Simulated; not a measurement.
# C2H7BOSi: the cost of one run

Computed with an electronic-structure code through its Python package. Level of theory: Hartree-Fock/6-31G*.

## (1) Starting point

Bond lengths: Si1–C2 1.813 Å, C2–B3 1.570 Å, B3–C4 1.682 Å, C2–O5 1.397 Å, C4–O5 1.423 Å, Si1–H6 1.531 Å, Si1–H7 1.460 Å, Si1–H8 1.478 Å, C2–H9 1.063 Å, B3–H10 1.186 Å, C4–H11 1.122 Å, C4–H12 1.061 Å. Angles (14 of 22 angles, heavy atoms first): Si1–C2–B3 110.6°, Si1–C2–O5 111.8°, B3–C2–O5 96.0°, C2–B3–C4 79.1°, B3–C4–O5 90.3°, C2–O5–C4 94.6°, Si1–C2–H9 113.9°, B3–C2–H9 112.5°, O5–C2–H9 110.6°, C2–Si1–H6 110.4°, C2–Si1–H7 111.4°, C2–Si1–H8 111.7°, C2–B3–H10 144.1°, C4–B3–H10 136.8°.

c2h7bosi.xyz, read by the script:

```xyz
12

Si   -1.49260    0.80790   -0.18370
C    -0.03530   -0.14610   -0.68600
B     0.33300   -1.21050    0.40760
C     1.70800   -0.24170    0.43020
O     1.13970    0.59940   -0.56680
H    -1.74740    1.95040   -1.17080
H    -2.69440   -0.02180   -0.17460
H    -1.29980    1.44800    1.13500
H    -0.11190   -0.57030   -1.65820
H    -0.04690   -2.18610    0.96530
H     1.74680    0.27400    1.42620
H     2.57770   -0.75830    0.11000
```

## (2) The code

The input, bde_c2h7bosi.py:

```python
'''Cost of removing each kind of hydrogen from C2H7BOSi, fragments frozen.'''

import dft


def single_point(molecule, charge=0, unpaired=0):
    calc = (
        molecule.calculation()
        .basis(gaussian='6-31G*')
        .functional('hf')
    )
    if charge:
        calc = calc.charge(charge)
    if unpaired:
        calc = calc.spin('collinear', total=unpaired)
    return calc.run(threads=1, pin='off').report['free_energy_ev']

def without(molecule, index):
    rest = dft.Crystal.molecule()
    for i, site in enumerate(molecule.cartesian_sites):
        if i != index:
            rest = rest.atom(site.symbol, site.position_ang)
    return rest

molecule = dft.Crystal.molecule_from_extxyz('c2h7bosi.xyz')

whole = single_point(molecule, 0)
hydrogen = single_point(dft.Crystal.molecule().atom('H', (0, 0, 0)), 0, 1)
print(f'E(molecule) = {whole:.5f} eV, E(H) = {hydrogen:.5f} eV')
for index in [7, 8, 9]:
    radical = single_point(without(molecule, index), 0, 1)
    print(f'H{index}: homolysis {23.060548 * (radical + hydrogen - whole):.1f} kcal/mol')
```

## (3) The input behind the calls

The engine receives this input (first run):

```yaml
crystal:
  periodic: [false, false, false]
  atoms:
    - { symbol: Si, position_ang: [-1.4926, 0.8079, -0.1837] }
    - { symbol: C, position_ang: [-0.0353, -0.1461, -0.686] }
    - { symbol: B, position_ang: [0.333, -1.2105, 0.4076] }
    - { symbol: C, position_ang: [1.708, -0.2417, 0.4302] }
    - { symbol: O, position_ang: [1.1397, 0.5994, -0.5668] }
    - { symbol: H, position_ang: [-1.7474, 1.9504, -1.1708] }
    - { symbol: H, position_ang: [-2.6944, -0.0218, -0.1746] }
    - { symbol: H, position_ang: [-1.2998, 1.448, 1.135] }
    - { symbol: H, position_ang: [-0.1119, -0.5703, -1.6582] }
    - { symbol: H, position_ang: [-0.0469, -2.1861, 0.9653] }
    - { symbol: H, position_ang: [1.7468, 0.274, 1.4262] }
    - { symbol: H, position_ang: [2.5777, -0.7583, 0.11] }
basis:
  gaussian:
    orbitals: "6-31G*"
hamiltonian:
  xc: hf
```

## (4) Running it

Started as:

```sh
> python bde_c2h7bosi.py
```

**Question.** How long does this script take on 1 thread of Arm Neoverse V2, shared host, and how much memory does it need?

About 5.3 s, with a peak of 0.25 GiB.
